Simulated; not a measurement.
The system is BiS.

```
CELL_PARAMETERS angstrom
4.00294 0.00000 0.00000
0.00000 4.00294 0.00000
0.00000 0.00000 4.00294
ATOMIC_POSITIONS crystal
Bi 0.50000 0.50000 0.50000
S 0.00000 0.00000 0.00000
```

The cell was built by a generator and needn't be a form met in nature.

```yaml
Program: an electronic-structure code
Task: relaxation of cell and atoms
Functional: HF
Potentials_or_basis: built-in PAW
Cutoff: "420 eV (not typed: the program's choice for these potentials)"
k_mesh: 4 × 4 × 4
Occupations: fermi-dirac, width 0.05 eV
Spin: no spin polarisation
```

At the start: volume 32.07 Å³/atom.

How do energy, volume and symmetry change on relaxing?

It ends after 6 steps and the volume is 24.12 Å³/atom (-24.8 %); space group Pm-3m (No. 221, to 0.05 Å).

The path:
```
step  energy change (eV)  largest force (eV/Å)  volume (Å³)
   1              0.0000                0.0000        64.14
   2             -0.5831                0.0000        55.21
   3             -0.7770                0.0000        47.15
   4             -0.7822                0.0000        48.51
   5             -0.7827                0.0000        48.24
   6             -0.7768                0.0000        48.24
```

Final structure:
```
CELL_PARAMETERS angstrom
3.64034 0.00000 0.00000
0.00000 3.64034 0.00000
0.00000 0.00000 3.64034
ATOMIC_POSITIONS crystal
Bi 0.50000 0.50000 0.50000
S 0.00000 0.00000 0.00000
```

Caveat: the k mesh is coarse (spacing up to 0.39 Å⁻¹), so the values aren't converged, least of all with exact exchange; the volume moved by over 15 %; the plane-wave basis is chosen anew once the cell has moved, so the energies of steps on either side of that aren't comparable; the PAW data sets come from PBE, with cores solved anew for the run's functional, which leaves a small shift of forces and pressure.

Timing: the HF cell relaxation behind this (2 atoms in its input) took 41 s of wall time on one NVIDIA H100 GPU, with 2 threads of AMD EPYC 7R13 (Zen 3). The host was shared, and the program was a development build.
